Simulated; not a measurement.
# YBe: one candidate structure, part 2 of 3

Where does YBe go from the start given, caesium chloride type (Pm-3m, No. 221)?

DFT PBE, scalar-relativistic, plane waves, PAW.

**6. Random kick, then relaxation (candidate A)**

Atoms are moved at random (σ = 0.15 Å a coordinate) and the cell is strained at random by about 1.5 %.

Input file input.yaml:

```yaml
crystal:
  lattice:
    - [0.0059558505, -3.418501228, 0.0251980221]
    - [-6.6307598884, 0.0119117011, 0.0804628668]
    - [0.0804628668, 0.0503960443, -6.8519467864]
  atoms:
    - { symbol: "Y", position: [1.0092465998, 0.5081806411, 0.4937293321] }
    - { symbol: "Y", position: [0.087989887, 0.5034828364, 0.9999991318] }
    - { symbol: "Y", position: [0.9772311687, -7.45371e-05, 0.4860045479] }
    - { symbol: "Y", position: [0.0267817216, 0.0003235045, -0.0037927338] }
    - { symbol: Be, position: [0.4707310888, 0.779184279, 0.7631303878] }
    - { symbol: Be, position: [0.4808082752, 0.7066269255, 0.2618204266] }
    - { symbol: Be, position: [0.5139536045, 0.2575413465, 0.7562135808] }
    - { symbol: Be, position: [0.4332576544, 0.2447350041, 0.2428953269] }
basis:
  ecutwfc: 420
kpoints:
  mp_grid: { grid: [8, 4, 4] }
hamiltonian:
  xc: pbe
scf:
  occupations: { method: gaussian, width: 0.1 }
output:
  forces: true
  stress: true
  eigenvalues: true
relax:
  adjacent_minimum: "off"
  f_tol: 0.015
  max_steps: 120
  cell: { stress_tol: 0.15 }
```

On the command line:

```
dft run input.yaml --threads 1 --pin off --max-ram 2560MiB --backend cpu --events-out ev --progress --plain --runs-dir out
```

Standard output:

```text
Warning: RAYON_NUM_THREADS=1 ignored (pool sized by the plan → 1); use --threads N
Engine: dft, aarch64-unknown-linux-gnu
Pseudopotentials: kind: paw
Pseudopotential: Y, paw, valence charge 11, recommended cutoff 420 eV (normal), Y.paw
Pseudopotential: Be, paw, valence charge 2, recommended cutoff 420 eV (normal), Be.paw
Functional definition: PBE
  parameter kappa = 0.804
  parameter beta = 0.06672455060314922
  exchange = pbe_x(kappa = kappa, mu = beta*pi^2/3)
  correlation = pbe_c(beta = beta)
Crystal: 8 atoms, lattice volume = 155.284 Å³
Basis set: ecut = 420 eV, 3047 PW (Γ), exchange–correlation on 48×90×96 points (8 copies of the dense FFT grid, shifted against one another)
Bands: 34, of which v1, the nominal top of the filled ones, is band 26 counted from 1 (25 counted from 0)
Symmetry: 1 space group operations
Space group: P1 (ITA 1), of the structure as read, at distance tolerance 5.4e-5 Å
k-points: 68 of 128 (time reversal used)
Non-local potential: Y, projectors of the file, l = 0: 3, l = 1: 2, l = 2: 2, l = 3: 1
Non-local potential: Be, projectors of the file, l = 0: 2, l = 1: 2, l = 2: 1
PAW form: soft (Blöchl's): semilocal exchange-correlation on the pseudo side does not see the compensation charge
PAW one-centre angular grid: Y, 590 points (default); XC on 64 Gauss nodes
PAW one-centre angular grid: Be, 110 points (default); XC on 64 Gauss nodes
Initial density: superposition of atomic densities (neutral atoms: chi_scale 0, normalization atom), corrected by the library's trained network
Initial wavefunctions: pseudopotential atomic-orbital guess
Functional: x = pbe(κ = 0.804, μ = 0.2195149727645171), c = pbe(β = 0.06672455060314922)
SCF iter   1: F=—  HF=-15764.149694 eV  |F-HF|=—  |Δ(HF+E_count)|=         —  Δρ=2.47e-3  dr2=1.80e-2  ethr=1.77e-3  ⟨swp⟩=7.7  Hψ=10774  notcnv=0
preconditioner: auto → Kerker (q_TF=auto, 2.274 Å⁻¹)  [metal: Δε(μ)=0.006 eV  Ē_g=3.545 eV  σ=0.100 eV  W_gap=0.03  n_scr=36 (ndim 8)  ℏωp=13.3 eV  f_vac=0.000  D(μ)=9.22/eV (n_scr^D=86)]
SCF iter   2: F=—  HF=-15764.148078 eV  |F-HF|=—  |Δ(HF+E_count)|=   1.62e-3  Δρ=1.41e-3  dr2=5.62e-3  ethr=3.46e-5  ⟨swp⟩=1.6  Hψ=2955  notcnv=0
SCF iter   3: F=—  HF=-15764.147155 eV  |F-HF|=—  |Δ(HF+E_count)|=   9.24e-4  Δρ=2.57e-4  dr2=1.83e-4  ethr=1.08e-5  ⟨swp⟩=2.1  Hψ=2884  notcnv=0
SCF iter   4: F=—  HF=-15764.147126 eV  |F-HF|=—  |Δ(HF+E_count)|=   2.86e-5  Δρ=5.12e-5  dr2=6.10e-6  ethr=3.52e-7  ⟨swp⟩=2.0  Hψ=2809  notcnv=0
SCF iter   5: F=—  HF=-15764.147188 eV  |F-HF|=—  |Δ(HF+E_count)|=   6.18e-5  Δρ=1.28e-5  dr2=2.70e-7  ethr=1.17e-8  ⟨swp⟩=2.5  Hψ=3409  notcnv=0
SCF iter   6: F=-15764.147188 eV  HF=-15764.147188 eV  |F-HF|=1.11e-8  |Δ(HF+E_count)|=   2.25e-8  Δρ=2.28e-6  dr2=1.83e-8  ethr=1.92e-10  ⟨swp⟩=8.6  Hψ=9398  notcnv=0
SCF 1 converged in 6 iterations: F = -15764.147188 eV  dr2 = 1.83e-8
relax step   1: F+E_penalty+E_count = -15764.14718787 eV  Δ(F+E_penalty+E_count) = +0.000e0 eV  max|allowed force component| = 1.538e0 eV/Å  Δτ_max = 0.0000 Å  P = +3.362 GPa  Ω = 155.284 Å³  (6 SCF iters, dr2 threshold 1.00e-7 eV, accepted)
Crystal: 8 atoms, lattice volume = 159.830 Å³
Basis set: ecut = 420 eV, 3121 PW (Γ), exchange–correlation on 48×90×96 points (8 copies of the dense FFT grid, shifted against one another)
Initial density: handed on by an earlier stage of this run
Initial wavefunctions: those handed on with the density
iter 1 solved again at ethr=1.47e-3 eV; its pass at ethr=3.10e-3 eV (dr2=7.65e-1 eV) is discarded
SCF iter   1: F=—  HF=-15765.045957 eV  |F-HF|=—  |Δ(HF+E_count)|=         —  Δρ=1.06e-2  dr2=7.50e-1  ethr=1.47e-3  ⟨swp⟩=1.0  Hψ=12659  notcnv=0
preconditioner: auto → Kerker (q_TF=auto, 2.263 Å⁻¹)  [metal: Δε(μ)=0.002 eV  Ē_g=3.522 eV  σ=0.100 eV  W_gap=0.01  n_scr=38 (ndim 8)  ℏωp=13.1 eV  f_vac=0.000  D(μ)=11.31/eV (n_scr^D=118)]
SCF iter   2: F=—  HF=-15764.951117 eV  |F-HF|=—  |Δ(HF+E_count)|=   9.48e-2  Δρ=5.88e-3  dr2=1.89e-1  ethr=1.44e-3  ⟨swp⟩=1.0  Hψ=2312  notcnv=0
SCF iter   3: F=—  HF=-15764.911633 eV  |F-HF|=—  |Δ(HF+E_count)|=   3.95e-2  Δρ=1.08e-3  dr2=4.40e-3  ethr=3.63e-4  ⟨swp⟩=2.0  Hψ=2853  notcnv=0
SCF iter   4: F=—  HF=-15764.910485 eV  |F-HF|=—  |Δ(HF+E_count)|=   1.15e-3  Δρ=1.86e-4  dr2=9.32e-5  ethr=8.45e-6  ⟨swp⟩=2.0  Hψ=3008  notcnv=0
SCF iter   5: F=—  HF=-15764.910446 eV  |F-HF|=—  |Δ(HF+E_count)|=   3.91e-5  Δρ=4.25e-5  dr2=3.54e-6  ethr=1.79e-7  ⟨swp⟩=2.1  Hψ=2894  notcnv=0  defer=1
SCF iter   6: F=-15764.910446 eV  HF=-15764.910446 eV  |F-HF|=1.15e-7  |Δ(HF+E_count)|=   1.62e-7  Δρ=8.07e-6  dr2=2.08e-7  ethr=1.54e-9  ⟨swp⟩=7.3  Hψ=9758  notcnv=0
SCF 2 converged in 6 iterations: F = -15764.910446 eV  dr2 = 2.08e-7
relax step   2: F+E_penalty+E_count = -15764.91044624 eV  Δ(F+E_penalty+E_count) = -7.633e-1 eV  max|allowed force component| = 4.155e-1 eV/Å  Δτ_max = 0.1942 Å  P = +0.023 GPa  Ω = 159.830 Å³  energy of the carried Pulay correction = -3.247e-4 eV  (6 SCF iters, dr2 threshold 8.00e-7 eV, accepted)
Crystal: 8 atoms, lattice volume = 159.640 Å³
Basis set: ecut = 420 eV, 3123 PW (Γ), exchange–correlation on 48×90×96 points (8 copies of the dense FFT grid, shifted against one another)
iter 1 solved again at ethr=2.35e-4 eV; its pass at ethr=3.10e-3 eV (dr2=1.22e-1 eV) is discarded
SCF iter   1: F=—  HF=-15765.042538 eV  |F-HF|=—  |Δ(HF+E_count)|=         —  Δρ=4.97e-3  dr2=1.24e-1  ethr=2.35e-4  ⟨swp⟩=1.0  Hψ=12558  notcnv=0
preconditioner: auto → Kerker (q_TF=auto, 2.263 Å⁻¹)  [metal: Δε(μ)=0.002 eV  Ē_g=3.541 eV  σ=0.100 eV  W_gap=0.01  n_scr=38 (ndim 8)  ℏωp=13.1 eV  f_vac=0.000  D(μ)=7.97/eV (n_scr^D=78)]
SCF iter   2: F=—  HF=-15765.025734 eV  |F-HF|=—  |Δ(HF+E_count)|=   1.68e-2  Δρ=2.94e-3  dr2=4.22e-2  ethr=2.35e-4  ⟨swp⟩=1.0  Hψ=2312  notcnv=0
SCF iter   3: F=—  HF=-15765.015546 eV  |F-HF|=—  |Δ(HF+E_count)|=   1.02e-2  Δρ=4.98e-4  dr2=1.20e-3  ethr=8.11e-5  ⟨swp⟩=2.0  Hψ=2931  notcnv=0
SCF iter   4: F=—  HF=-15765.015210 eV  |F-HF|=—  |Δ(HF+E_count)|=   3.35e-4  Δρ=1.14e-4  dr2=3.29e-5  ethr=2.31e-6  ⟨swp⟩=2.0  Hψ=2953  notcnv=0
SCF iter   5: F=—  HF=-15765.015220 eV  |F-HF|=—  |Δ(HF+E_count)|=   1.00e-5  Δρ=2.95e-5  dr2=1.48e-6  ethr=6.32e-8  ⟨swp⟩=2.6  Hψ=3716  notcnv=0
SCF iter   6: F=-15765.015220 eV  HF=-15765.015220 eV  |F-HF|=4.73e-9  |Δ(HF+E_count)|=   1.65e-7  Δρ=5.28e-6  dr2=4.68e-8  ethr=1.54e-9  ⟨swp⟩=6.4  Hψ=9068  notcnv=0
SCF 3 converged in 6 iterations: F = -15765.015220 eV  dr2 = 4.68e-8
relax step   3: F+E_penalty+E_count = -15765.01522027 eV  Δ(F+E_penalty+E_count) = -1.048e-1 eV  max|allowed force component| = 1.888e-2 eV/Å  Δτ_max = 0.1628 Å  P = -0.182 GPa  Ω = 159.640 Å³  energy of the carried Pulay correction = -3.114e-4 eV  (6 SCF iters, dr2 threshold 8.00e-7 eV, accepted)
[... 10 lines left out ...]
relax step   4: F+E_penalty+E_count = -15765.01902899 eV  Δ(F+E_penalty+E_count) = -3.809e-3 eV  max|allowed force component| = 4.551e-2 eV/Å  Δτ_max = 0.0284 Å  P = -0.025 GPa  Ω = 159.055 Å³  energy of the carried Pulay correction = -2.701e-4 eV  (5 SCF iters, dr2 threshold 6.35e-7 eV, accepted)
[... 10 lines left out ...]
relax step   5: F+E_penalty+E_count = -15765.02189058 eV  Δ(F+E_penalty+E_count) = -2.862e-3 eV  max|allowed force component| = 5.159e-2 eV/Å  Δτ_max = 0.0324 Å  P = +0.041 GPa  Ω = 158.777 Å³  energy of the carried Pulay correction = -2.504e-4 eV  (5 SCF iters, dr2 threshold 1.29e-7 eV, accepted)
[... 10 lines left out ...]
relax step   6: F+E_penalty+E_count = -15765.02452087 eV  Δ(F+E_penalty+E_count) = -2.630e-3 eV  max|allowed force component| = 7.179e-3 eV/Å  Δτ_max = 0.0326 Å  P = -0.010 GPa  Ω = 158.891 Å³  energy of the carried Pulay correction = -2.585e-4 eV  (6 SCF iters, dr2 threshold 1.66e-7 eV, accepted)
[... 12 lines left out ...]
relax step   7: F+E_penalty+E_count = -15765.02376420 eV  Δ(F+E_penalty+E_count) = +7.567e-4 eV  max|allowed force component| = 1.715e-2 eV/Å  Δτ_max = 0.0493 Å  P = +0.049 GPa  Ω = 158.641 Å³  energy of the carried Pulay correction = -2.407e-4 eV  (7 SCF iters, rejected (line search))
[... 12 lines left out ...]
relax step   8: F+E_penalty+E_count = -15765.02506093 eV  Δ(F+E_penalty+E_count) = -5.401e-4 eV  max|allowed force component| = 3.029e-3 eV/Å  Δτ_max = 0.0170 Å  P = -0.008 GPa  Ω = 158.843 Å³  energy of the carried Pulay correction = -2.551e-4 eV  (7 SCF iters, accepted)
Initial wavefunctions: pseudopotential atomic-orbital guess (no wavefunctions were taken with the density)
iter 1 solved again at ethr=4.46e-7 eV; its pass at ethr=3.10e-3 eV (dr2=2.32e-4 eV) is discarded
SCF iter   1: F=—  HF=-15765.025312 eV  |F-HF|=—  |Δ(HF+E_count)|=         —  Δρ=1.75e-5  dr2=3.71e-8  ethr=4.46e-7  ⟨swp⟩=3.1  Hψ=15584  notcnv=0
eigensolver tolerance schedule: the retry pair's looser diagonalisation over-reported the residual by 6247.36 of it (diagonalisation noise at 8.94 of the residual, at the tolerance the schedule requests for it); recorded, not acted on — ethr = c·dr2/N_el stays at c = 1.0e-1
preconditioner: auto → Kerker (q_TF=auto, 2.265 Å⁻¹)  [metal: Δε(μ)=0.029 eV  Ē_g=3.536 eV  σ=0.100 eV  W_gap=0.16  n_scr=38 (ndim 8)  ℏωp=13.2 eV  f_vac=0.000  D(μ)=5.99/eV (n_scr^D=44)]
SCF iter   2: F=—  HF=-15765.025361 eV  |F-HF|=—  |Δ(HF+E_count)|=   4.98e-5  Δρ=9.09e-6  dr2=1.02e-8  ethr=7.14e-11  ⟨swp⟩=2.7  Hψ=4304  notcnv=0
SCF iter   3: F=-15765.025362 eV  HF=-15765.025362 eV  |F-HF|=1.82e-11  |Δ(HF+E_count)|=   2.42e-7  Δρ=4.67e-7  dr2=2.81e-10  ethr=1.38e-12  ⟨swp⟩=3.9  Hψ=9673  notcnv=0
SCF 9 converged in 3 iterations: F = -15765.025362 eV  dr2 = 2.81e-10
relax step   9: F+E_penalty+E_count = -15765.02536164 eV  Δ(F+E_penalty+E_count) = -3.007e-4 eV  max|allowed force component| = 3.004e-3 eV/Å  Δτ_max = 0.0000 Å  P = -0.007 GPa  Ω = 158.843 Å³  stress off target by 3.53e-2 GPa  SCF on the basis re-selected at this cell (its energy is not comparable with the rows above)  (3 SCF iters)
basis re-selected at this cell: Δ(F+E_penalty+E_count) = -3.007e-4 eV, ΔP = +0.001 GPa vs the last step (what re-selecting the basis moved, of the pressure what is left beyond the Pulay correction that the steps carried, after the strain that the cell walked since its last selection, with what the two solves' SCF thresholds leave and, on support functions, any second-order correction that the steps lacked; it is no measure of the basis error at this ecutwfc). This SCF's stress stands 3.53e-2 GPa from its target on what of the cell is left free (relax.cell.stress_tol is 1.50e-1 GPa) and its largest allowed force component is 3.00e-3 eV/Å (relax.f_tol is 1.50e-2 eV/Å): within both
SCF converged after 3 iterations
Free energy (F): -15765.025362 eV
Harris-Foulkes:  -15765.025362 eV  (|F-HF|=1.82e-11)
Internal energy: -15764.995418 eV  (E = F + TS)
E sigma→0 (E₀):  -15765.010390 eV
Entropy (-TS):   -0.029944 eV (-3.743 meV/atom)
Fermi energy:    9.061171 eV
--- Per-component energies (eV) ---
  E_band       = -443.141665
  E_kinetic    = 1293.653494
  E_local      = -2501.782104  (includes V_loc(G=0)·N_el)
  E_nonlocal   = 218.893752
  E_hartree    = 819.849852
  E_xc         = -768.729001
  E_vxc        = -874.772852  (∫ρ·V_xc dr)
  E_paw        = -11539.692557  (= ΣΔE_a)
  E_vpaw       = -218.833077  (= ΣTr[D̂ρ^β])
  E_aug_tail   = 0.000010  (compensation charges beyond the density's cutoff)
  E_ewald      = -3287.188865
  E_smearing   = -0.029944  (= −TS)
  E_closure    = 0.000000  (closes the sum)
  Σ components = -15765.025362   (vs F -15765.025362, Δ=0.00e0)
--- Forces (eV/Å), atoms counted from 1 ---
  atom   1  Y     -0.00157873     0.00018382     0.00071862
  atom   2  Y      0.00157991     0.00062680    -0.00144810
  atom   3  Y      0.00137798    -0.00140581     0.00038660
  atom   4  Y     -0.00147498     0.00040334    -0.00088126
  atom   5  Be    -0.00222592     0.00044505    -0.00025402
  atom   6  Be     0.00242250    -0.00038959     0.00104247
  atom   7  Be     0.00290286     0.00096304     0.00064026
  atom   8  Be    -0.00300358    -0.00082668    -0.00020480
  max |Σ_I F_I| component: 2.36e-7 eV/Å
--- Stress (GPa, compression-positive) ---
       -0.029466      -0.000593      -0.013990
       -0.000593       0.010334       0.004888
       -0.013990       0.004888      -0.001604
  P = ⅓ Tr σ = -0.0069 GPa (-0.069 kbar)
--- Band table (eV; the first three rows and the last of 68) ---
  k-point 0: bands = ["-33.2314", "-33.1931", "-33.1740", "-33.1370", "-13.6313", "-13.5634", "-13.5086", "-13.4160", "-13.0453", "-13.0074", "-12.9988", "-12.9818", "-12.9623", "-12.9559", "-12.9435", "-12.9030", "2.8931", "5.3928", "5.7727", "5.8427", "6.4776", "6.4903", "8.3215", "8.8956", "9.2057", "9.2268", "9.3847", "9.6420", "9.9127", "10.2657", "10.4190", "10.5917", "11.1598", "11.9180"]
  k-point 1: bands = ["-33.2265", "-33.2006", "-33.1667", "-33.1417", "-13.6216", "-13.5736", "-13.4545", "-13.3725", "-13.0974", "-13.0359", "-13.0013", "-12.9924", "-12.9704", "-12.9621", "-12.9361", "-12.9084", "3.1237", "4.6725", "5.9465", "6.0104", "6.4075", "7.3131", "7.6909", "8.9171", "8.9906", "9.3025", "9.5018", "9.9875", "10.0430", "10.0601", "10.6349", "10.7314", "11.4286", "11.6732"]
  k-point 2: bands = ["-33.2144", "-33.2143", "-33.1536", "-33.1534", "-13.5979", "-13.5978", "-13.3466", "-13.3463", "-13.1381", "-13.1378", "-12.9865", "-12.9864", "-12.9772", "-12.9771", "-12.9218", "-12.9217", "3.7619", "3.7621", "6.1875", "6.1878", "6.7302", "6.7304", "8.3697", "8.3701", "9.2061", "9.2064", "9.5598", "9.5603", "10.3165", "10.3165", "11.1275", "11.1281", "11.2475", "11.2482"]
  k-point 67: bands = ["-33.1564", "-33.1563", "-33.1351", "-33.1349", "-13.4326", "-13.4325", "-13.4055", "-13.4053", "-13.2798", "-13.2796", "-13.2551", "-13.2547", "-13.2236", "-13.2232", "-13.0832", "-13.0828", "5.8509", "5.8511", "6.5381", "6.5389", "7.3258", "7.3273", "7.6569", "7.6582", "8.2377", "8.2388", "8.3109", "8.3118", "11.1484", "11.1492", "11.1655", "11.1661", "11.7138", "11.7146"]
--- Relaxed structure (8 steps of the walk, 7 accepted, 1 SCFs on fresh bases) ---
  F+E_penalty+E_count = -15765.02536164 eV   max|allowed force component| = 3.004e-3 eV/Å   (the final SCF, on the basis selected at the relaxed cell)
  cell:  # Å, volume = 158.8432 Å³
    - [-0.00010875362562137237, -3.426381458548912, 0.0005796725308813179]
    - [-6.624456198853544, 0.0001808545829013661, 0.0010418230889338437]
    - [-0.0034592152121455527, 8.682791864145917e-5, -6.99813989853621]
  atoms:
    - { symbol: Y, position: [1.0001625134271002, 0.49997034518599387, 0.5139282912257773] }
    - { symbol: Y, position: [-0.00011037619022433097, 0.5000310000540155, 0.986061161161458] }
    - { symbol: Y, position: [0.9997499031846969, 1.992527434258951e-5, 0.48609472996432146] }
    - { symbol: Y, position: [0.00018984856445985332, -2.3300815858253688e-5, 0.013891972066866815] }
    - { symbol: Be, position: [0.5000272799364119, 0.7928244371841898, 0.7500165612562185] }
    - { symbol: Be, position: [0.49997416193886024, 0.7071601339954903, 0.25000273347010366] }
    - { symbol: Be, position: [0.5000580113179044, 0.2072011628457707, 0.7499841734710965] }
    - { symbol: Be, position: [0.4999486578207906, 0.2928162962760556, 0.25002037748415745] }
```

Run time: 4.5 min. Hardware: 1 thread of Arm Neoverse V2, shared host; peak memory 0.54 GiB.

The steps of the relaxation:

```csv
step,energy from step 1 (eV/cell),largest force component (eV/Å),pressure (GPa),volume (Å³)
1,0.0000,1.5376,3.36,155.28
2,-0.7633,0.4155,0.02,159.83
3,-0.8680,0.0189,-0.18,159.64
4,-0.8718,0.0455,-0.02,159.06
5,-0.8747,0.0516,0.04,158.78
6,-0.8773,0.0072,-0.01,158.89
7,-0.8766,0.0172,0.05,158.64
8,-0.8779,0.0030,-0.01,158.84
9,-0.8782,0.0030,-0.01,158.84
```

Step 1 is the start. Step 9 repeats the geometry before it on a plane-wave basis chosen anew for that cell, so its energy need not be comparable with the rows above. Step 7 was tried and not accepted.

|  | before | after | change |
| --- | --- | --- | --- |
| a (Å) | 3.419 | 3.426 | +0.2 % |
| b (Å) | 6.631 | 6.624 | -0.1 % |
| c (Å) | 6.853 | 6.998 | +2.1 % |
| α (°) | 91.37 | 89.98 | -1.5 % |
| β (°) | 90.84 | 90.01 | -0.9 % |
| γ (°) | 90.20 | 90.00 | -0.2 % |
| volume (Å³/atom) | 19.41 | 19.86 | +2.3 % |
| shortest distance (Å) | 2.577 | 2.745 | +6.5 % |
| space group (0.01 Å) | P1 | Cmmm | changed |

Against the unmoved cell on the same mesh the energy changed by -5.4 meV/atom and the volume by -0.6 %; the space group found is Cmmm at a tolerance of 0.1 Å. It fell into a lower structure: the start was a saddle or a shallow minimum. That structure is relaxed properly next.

(Part 2 of 3 ends here.)
